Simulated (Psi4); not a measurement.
**SnS (SMILES [S][Sn]) at r2SCAN/def2-TZVP (core potential)**

What is the vertical singlet–triplet gap of SnS at r2SCAN/def2-TZVP (core potential)? 

The results are computed with Psi4 1.11.

28 further runs of the same task are left out: 25 that didn't finish, 3 set aside as unsound or not needed.

### Step 1. The system as given

SnS has 2 atoms, charge 0, and is taken as a singlet. As SMILES, `[S][Sn]`. Geometry: the measured bond length.

Bond lengths: S1–Sn2 2.209 Å.

### Step 2. Energy and forces at r2SCAN/def2-TZVP (core potential)

run.py reads:

```python
import numpy as np
from ase.calculators.psi4 import Psi4
from ase import Atoms

atoms = Atoms(['S', 'Sn'], positions=[
    [0.000000, 0.000000, 0.000000],
    [0.000000, 0.000000, 2.209026],
])
calc = Psi4(atoms=atoms, method='r2scan', basis='def2-TZVP', memory='1600MB', num_threads=1, charge=0, multiplicity=1, label='psi4-calc', reference='rks')
calc.psi4.set_options({'puream': True, 'e_convergence': 1e-09, 'd_convergence': 1e-08, 'scf_type': 'pk', 'dft_radial_points': 99, 'dft_spherical_points': 590})
atoms.calc = calc

forces = atoms.get_forces()
print(f'energy: {atoms.get_potential_energy():.6f} eV')
print('forces / eV A^-1')
print(np.round(forces, 5))
```

On the command line:

```sh
$ python run.py
```

psi4-calc.dat, cut to the lines that bear on the results:

```text
[...]
    !!!  WARNING: ECP capability is in beta. Please check occupations closely.  !!!
[...]
  Running in c1 symmetry.
[...]
  Nuclear repulsion =   84.322401889267027
[...]
  Multiplicity = 1
[...]
  Nalpha       = 19
  Nbeta        = 19
[...]
    Number of basis functions: 87
[...]
 WARNING: Atomic UHF is not converging! Try casting from a smaller basis or call Rob at CCMST.
   -------------------------
[...]
   @RKS iter   1:  -612.33902837184053   -1.03111e+00   9.22424e-03 ADIIS/DIIS
[...]
   @RKS iter  12:  -612.60290162520948   -1.25056e-12   2.85297e-09 DIIS
[...]
    Orbital Energies [Eh]
    ---------------------
    Doubly Occupied:
       1A    -88.512713     2A     -7.825392     3A     -5.766920
       4A     -5.766920     5A     -5.766750     6A     -5.057637
       7A     -3.399771     8A     -3.399771     9A     -3.389175
      10A     -0.987058    11A     -0.987058    12A     -0.983319
      13A     -0.978980    14A     -0.978980    15A     -0.632901
      16A     -0.407707    17A     -0.245081    18A     -0.242344
      19A     -0.242344
[...]
  @RKS Final Energy:  -612.60290162520948
   => Energetics <=
    Nuclear Repulsion Energy =             84.3224018892670273
    One-Electron Energy =               -1095.0795104658870969
    Two-Electron Energy =                 441.9538488792310886
    DFT Exchange-Correlation Energy =     -43.7996419278205664
    Empirical Dispersion Energy =           0.0000000000000000
    VV10 Nonlocal Energy =                  0.0000000000000000
    Total Energy =                       -612.6029016252094834
[...]
 Multipole Moments:
 ------------------------------------------------------------------------------------
     Multipole            Electronic (a.u.)      Nuclear  (a.u.)        Total (a.u.)
 ------------------------------------------------------------------------------------
 L = 1.  Multiply by 2.5417464519 to convert [e a0] to [Debye]
 Dipole X            :         -0.0000001            0.0000000           -0.0000001
 Dipole Y            :          0.0000000            0.0000000            0.0000000
 Dipole Z            :         34.6683741          -33.3971580            1.2712161
 Magnitude           :                                                    1.2712161
[...]
  -Total Gradient:
     Atom            X                  Y                   Z
    ------   -----------------  -----------------  -----------------
       1        0.000000000946    -0.000000000415     0.001303715832
       2       -0.000000000901     0.000000000402    -0.001116915780
[...]
```

On the terminal:

```text
energy: -16669.774036 eV
forces / eV A^-1
[[-0.       0.      -0.06704]
 [ 0.      -0.       0.05743]]
```

It took 12 s on 1 thread of Intel Xeon 6975P-C (Granite Rapids), shared host; peak memory 0.92 GiB.

### Step 3. The triplet: a single-point energy at U-r2SCAN/def2-TZVP (core potential)

ssn.xyz reads:

```xyz
2
SSn
S      0.000000     0.000000     0.000000
Sn     0.000000     0.000000     2.209026
```

calc.py reads:

```python
import psi4

psi4.set_memory('1600 MB')
psi4.set_num_threads(1)
psi4.set_output_file('ssn.out', False)

with open('ssn.xyz') as f:
    atoms = ''.join(f.readlines()[2:])
m = psi4.geometry('0 3\n' + atoms + 'symmetry c1\nno_reorient\nno_com')

psi4.set_options({
    'basis': 'def2-TZVP',
    'reference': 'uks',
    'puream': True,
    'e_convergence': 1e-09,
    'd_convergence': 1e-08,
    'scf_type': 'pk',
    'dft_radial_points': 99,
    'dft_spherical_points': 590,
    'maxiter': 200,
})

e_tot, wfn = psi4.energy('r2scan', molecule=m, return_wfn=True)
psi4.oeprop(wfn, 'QUADRUPOLE', 'MAYER_INDICES', 'DIPOLE')
print(f'r2scan energy: {e_tot:.10f} Eh')
for k, v in sorted(psi4.core.scalar_variables().items()):
    print(f'{k:45s} {v:18.10f}')
```

On the command line:

```sh
$ python calc.py
```

ssn.out, cut to the lines that bear on the results:

```text
[...]
    !!!  WARNING: ECP capability is in beta. Please check occupations closely.  !!!
[...]
  Running in c1 symmetry.
[...]
  Nuclear repulsion =   84.322401889267027
[...]
  Multiplicity = 3
[...]
  Nalpha       = 20
  Nbeta        = 18
[...]
    Number of basis functions: 87
[...]
 WARNING: Atomic UHF is not converging! Try casting from a smaller basis or call Rob at CCMST.
   -------------------------
[...]
   @UKS iter   1:  -612.21324816051106   -7.87631e-01   9.14125e-03 ADIIS/DIIS
[...]
   @UKS iter  50:  -612.50401553729785   -5.45697e-12   4.69588e-09 DIIS
[...]
   @S^2 Observed:                2.014128216E+00
[...]
  @UKS Final Energy:  -612.50401553729785
   => Energetics <=
    Nuclear Repulsion Energy =             84.3224018892670273
    One-Electron Energy =               -1094.5441504442130736
    Two-Electron Energy =                 441.5508446109155329
    DFT Exchange-Correlation Energy =     -43.8331115932672830
    Empirical Dispersion Energy =           0.0000000000000000
    VV10 Nonlocal Energy =                  0.0000000000000000
    Total Energy =                       -612.5040155372978461
[...]
 Multipole Moments:
 ------------------------------------------------------------------------------------
     Multipole            Electronic (a.u.)      Nuclear  (a.u.)        Total (a.u.)
 ------------------------------------------------------------------------------------
 L = 1.  Multiply by 2.5417464519 to convert [e a0] to [Debye]
 Dipole X            :          0.0000001            0.0000000            0.0000001
 Dipole Y            :         -0.0000005            0.0000000           -0.0000005
 Dipole Z            :        -91.7063699           91.8379912            0.1316213
 Magnitude           :                                                    0.1316213
 L = 2.  Multiply by 1.3450342976 to convert [e a0^2] to [Debye ang]
 Quadrupole XX       :        -26.7365899            0.0000000          -26.7365899
 Quadrupole XY       :          0.0001277            0.0000000            0.0001277
[...]
```

Standard output:

```text
r2scan energy: -612.5040155373 Eh
CURRENT ENERGY                                   -612.5040155373
CURRENT REFERENCE ENERGY                         -612.5040155373
DD SOLVATION ENERGY                                 0.0000000000
DFT FUNCTIONAL TOTAL ENERGY                      -612.5040155373
DFT TOTAL ENERGY                                 -612.5040155373
DFT VV10 ENERGY                                     0.0000000000
DFT XC ENERGY                                     -43.8331115933
GRID ELECTRONS ALPHA                               19.9999998208
GRID ELECTRONS BETA                                17.9999998640
GRID ELECTRONS TOTAL                               37.9999996848
NUCLEAR REPULSION ENERGY                           84.3224018893
ONE-ELECTRON ENERGY                             -1094.5441504442
PCM POLARIZATION ENERGY                             0.0000000000
PE ENERGY                                           0.0000000000
SCF ITERATION ENERGY                             -612.5040155373
SCF ITERATIONS                                     50.0000000000
SCF TOTAL ENERGY                                 -612.5040155373
TWO-ELECTRON ENERGY                               441.5508446109
XC GRID RADIAL POINTS                              99.0000000000
XC GRID SPHERICAL POINTS                          590.0000000000
XC GRID TOTAL POINTS                           109442.0000000000
```

Run time: 31 s. Hardware: 1 thread of Intel Xeon 6975P-C (Granite Rapids), shared host; peak memory 0.9 GiB.

### Step 4. What came out

At r2SCAN/def2-TZVP (core potential):

| quantity | value |
| --- | --- |
| singlet: total energy | -612.60290 Eh |
| singlet: dipole moment | 3.23 D |
| singlet: HOMO energy | -6.59 eV |
| singlet: LUMO energy | -3.08 eV |
| singlet: HOMO–LUMO gap | 3.51 eV |
| singlet: largest force on an atom | 0.067 eV/Å |
| triplet: total energy | -612.50402 Eh |
| triplet: dipole moment | 0.33 D |
| triplet: HOMO energy (highest over α and β) | -3.94 eV |
| triplet: ⟨S²⟩ | 2.014 |
| vertical energy of the triplet above the singlet | 2.691 eV |

**Reading.** At this shape the triplet lies 2.69 eV (260 kJ/mol) above the singlet.
